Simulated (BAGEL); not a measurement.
**B3LYP/6-31G(d) (density fitting with qzvpp-jkfit, spherical functions) run of CuNH3Cl (SMILES [NH3]->[Cu][Cl])**

What is the energy change on altering one bond length of CuNH3Cl at B3LYP/6-31G* (density fitting with qzvpp-jkfit, spherical functions)? 

Program for the calculation: BAGEL 1.2.2.

6 further runs of the same task are left out: 6 that didn't finish.

**1. The molecule**

CuNH3Cl: 6 atoms, total charge 0, spin state singlet. SMILES: `[NH3]->[Cu][Cl]`. The shape comes from GFN2-xTB, which is rough for such elements, and wasn't checked as a minimum.

Bond lengths: Cu1–N2 1.911 Å, Cu1–Cl6 2.046 Å, N2–H3 1.016 Å, N2–H4 1.016 Å, N2–H5 1.016 Å. Angles: N2–Cu1–Cl6 179.3°, Cu1–N2–H3 109.6°, Cu1–N2–H4 109.1°, Cu1–N2–H5 109.5°, H3–N2–H4 109.5°, H3–N2–H5 109.6°, H4–N2–H5 109.6°.

**2. The energy at B3LYP/6-31G(d) (density fitting with qzvpp-jkfit, spherical functions)**

The input, input.json:

```json
{ "bagel" : [

{
  "title" : "molecule",
  "basis" : "6-31gs.json",
  "df_basis" : "qzvpp-jkfit",
  "angstrom" : true,
  "geometry" : [
    { "atom" : "Cu", "xyz" : [   -0.013220,    0.007560,   -1.101800 ] },
    { "atom" : "N", "xyz" : [    0.001570,   -0.001220,    0.809460 ] },
    { "atom" : "H", "xyz" : [   -0.411340,    0.858800,    1.157820 ] },
    { "atom" : "H", "xyz" : [    0.961850,   -0.072200,    1.133760 ] },
    { "atom" : "H", "xyz" : [   -0.531890,   -0.796570,    1.148850 ] },
    { "atom" : "Cl", "xyz" : [   -0.006980,    0.003620,   -3.148090 ] }
  ]
},
{ "title" : "ks", "xc_func" : "b3lyp" },
{ "title" : "print", "file" : "orbitals.molden", "orbitals" : true }

]}
```

The basis set 6-31G* is read from a file made from the Basis Set Exchange's data (not shown).

Run with:

```bash
$ BAGEL_NUM_THREADS=1 BAGEL input.json > input.out
```

Log:

```text
* using 1 threads per process

  ===============================================================
  ===============================================================

  *** Geometry ***

  { "atom" : "Cu", "xyz" : [     -0.024982,      0.014286,     -2.082100 ] },
  { "atom" : "N", "xyz" : [      0.002967,     -0.002305,      1.529658 ] },
  { "atom" : "H", "xyz" : [     -0.777320,      1.622897,      2.187963 ] },
  { "atom" : "H", "xyz" : [      1.817633,     -0.136438,      2.142496 ] },
  { "atom" : "H", "xyz" : [     -1.005126,     -1.505299,      2.171012 ] },
  { "atom" : "Cl", "xyz" : [     -0.013190,      0.006841,     -5.949028 ] },

  Number of auxiliary basis functions:      523

  Since a DF basis is specified, we compute 2- and 3-index integrals:
    o Being stored without compression. Storage requirement is 0.022 GB

  Number of basis functions:       72
  Number of electrons      :       56

    * METHOD: MOLECULE                             0.61

  *** Kohn-Sham DFT ***

    * Removing 9838 points whose weight is below 1.00e-10
    * Grid points: 79598

  === Nuclear Repulsion ===
   236.4681224465

       - DIIS with orbital gradients will be used.

  === KS iteration (b3lyp / 6-31gs.json) ===
      0      -2071.17939192          0.13080510           0.74
      1      -1947.18824414          0.20297196           0.69
      2      -2063.01976763          0.13174338           0.57
      3      -2097.35154375          0.13530919           0.50
      4      -2130.97828263          0.10719597           0.65
      5      -2117.79974655          0.12101259           0.63
      6      -2141.48851969          0.19183099           0.62
      7      -2136.61768765          0.23076205           0.73
      8      -2131.60297672          0.15024964           0.77
      9      -2151.15350651          0.12459571           0.76
     10      -2131.43241216          0.12748264           0.63
     11      -2138.26383258          0.16085282           0.61
     12      -2155.46607444          0.05255505           0.67
     13      -2156.95861427          0.01488563           0.78
     14      -2157.06544685          0.00595458           0.75
     15      -2157.06697171          0.00526717           0.71
     16      -2157.08470824          0.00077238           0.64
     17      -2157.08487064          0.00029239           0.66
     18      -2157.08489818          0.00007762           0.74
     19      -2157.08490033          0.00005400           0.69
     20      -2157.08490145          0.00000844           0.77
     21      -2157.08490147          0.00000178           0.71
     22      -2157.08490148          0.00000098           0.70
     23      -2157.08490148          0.00000040           0.60
     24      -2157.08490148          0.00000013           0.70
     25      -2157.08490148          0.00000003           0.60
     26      -2157.08490148          0.00000002           0.70
     27      -2157.08490148          0.00000001           0.70
    * SCF iteration converged.

    * Permanent dipole moment:
           (   -0.011135,     0.005695,    -3.325295) a.u.

    * METHOD: KS                                  19.83

    * METHOD: PRINT                                0.01

  ===============================================================
```

It took 21 s on 1 thread of Intel Xeon at 2.50GHz (Skylake/Cascade Lake), shared host; peak memory 0.33 GiB.

**3. The distorted shape**

The input, input.json:

```json
{ "bagel" : [

{
  "title" : "molecule",
  "basis" : "6-31gs.json",
  "df_basis" : "qzvpp-jkfit",
  "angstrom" : true,
  "geometry" : [
    { "atom" : "Cu", "xyz" : [       0.110651,      -0.250441,      -1.206306 ] },
    { "atom" : "N", "xyz" : [       0.125441,      -0.259221,       0.704954 ] },
    { "atom" : "H", "xyz" : [      -0.411340,       0.858800,       1.157820 ] },
    { "atom" : "H", "xyz" : [       1.085721,      -0.330201,       1.029254 ] },
    { "atom" : "H", "xyz" : [      -0.408019,      -1.054571,       1.044344 ] },
    { "atom" : "Cl", "xyz" : [       0.116891,      -0.254381,      -3.252596 ] }
  ]
},

{
  "title" : "ks",
  "xc_func" : "b3lyp"
},

{
  "title" : "print",
  "file" : "orbitals.molden",
  "orbitals" : true
}

]}
```

The basis set 6-31G* is read from a file made from the Basis Set Exchange's data (not shown).

Run with:

```bash
$ BAGEL_NUM_THREADS=1 BAGEL input.json > input.out
```

Log:

```text
* using 1 threads per process

  ===============================================================
  ===============================================================

  *** Geometry ***

  { "atom" : "Cu", "xyz" : [      0.209100,     -0.473265,     -2.279588 ] },
  { "atom" : "N", "xyz" : [      0.237049,     -0.489857,      1.332170 ] },
  { "atom" : "H", "xyz" : [     -0.777320,      1.622897,      2.187963 ] },
  { "atom" : "H", "xyz" : [      2.051715,     -0.623989,      1.945008 ] },
  { "atom" : "H", "xyz" : [     -0.771044,     -1.992850,      1.973524 ] },
  { "atom" : "Cl", "xyz" : [      0.220892,     -0.480710,     -6.146516 ] },

  Number of auxiliary basis functions:      523

  Since a DF basis is specified, we compute 2- and 3-index integrals:
    o Being stored without compression. Storage requirement is 0.022 GB

  Number of basis functions:       72
  Number of electrons      :       56

    * METHOD: MOLECULE                             0.78

  *** Kohn-Sham DFT ***

    * Removing 9454 points whose weight is below 1.00e-10
    * Grid points: 79982

  === Nuclear Repulsion ===
   234.9566577594

       - DIIS with orbital gradients will be used.

  === KS iteration (b3lyp / 6-31gs.json) ===
      0      -2071.63994287          0.13032829           0.71
      1      -1954.19425404          0.21451023           0.67
      2      -2064.01916077          0.12675416           0.68
      3      -2108.33507122          0.15926166           0.67
      4      -2113.33180703          0.13525478           0.58
      5      -2115.42261229          0.13548647           0.55
      6      -2144.67574307          0.14964397           0.58
      7      -2125.99508598          0.18183985           0.63
      8      -2091.64162715          0.16515430           0.54
      9      -2154.17633052          0.08373026           0.54
     10      -2156.46937648          0.03074859           0.68
     11      -2156.88261103          0.01330701           0.77
     12      -2157.02096557          0.00654537           0.76
     13      -2157.04304064          0.00285408           0.75
     14      -2157.04570593          0.00059309           0.70
     15      -2157.04589343          0.00009528           0.71
     16      -2157.04589525          0.00009127           0.66
     17      -2157.04589800          0.00001830           0.62
     18      -2157.04589815          0.00001103           0.61
     19      -2157.04589825          0.00000364           0.64
     20      -2157.04589826          0.00000073           0.72
     21      -2157.04589826          0.00000043           0.83
     22      -2157.04589826          0.00000011           0.69
     23      -2157.04589826          0.00000003           0.65
     24      -2157.04589826          0.00000001           0.57
    * SCF iteration converged.

    * Permanent dipole moment:
           (    0.012502,    -0.042409,    -3.247949) a.u.

    * METHOD: KS                                  17.38

    * METHOD: PRINT                                0.01

  ===============================================================
```

It took 19 s on 1 thread of Intel Xeon at 2.50GHz (Skylake/Cascade Lake), shared host; peak memory 0.33 GiB.

**4. Summary of results**

Level: B3LYP/6-31G* (density fitting with qzvpp-jkfit, spherical functions).

| quantity | value |
| --- | --- |
| first shape: total energy | -2157.08490 Eh |
| first shape: dipole moment | 8.45 D |
| first shape: HOMO energy | -5.48 eV |
| first shape: LUMO energy | -0.61 eV |
| first shape: HOMO–LUMO gap | 4.87 eV |
| distorted shape: total energy | -2157.04590 Eh |
| distorted shape: dipole moment | 8.26 D |
| distorted shape: HOMO energy | -5.61 eV |
| distorted shape: LUMO energy | -1.62 eV |
| distorted shape: HOMO–LUMO gap | 3.99 eV |
| energy change with the N2–H3 bond stretched from 1.016 to 1.320 Å | 1.061 eV |

What this shows: With the N2–H3 bond stretched from 1.016 to 1.320 Å the energy rises by 1.06 eV (102 kJ/mol). The first shape isn't relaxed at this level, so the change isn't measured from a minimum.
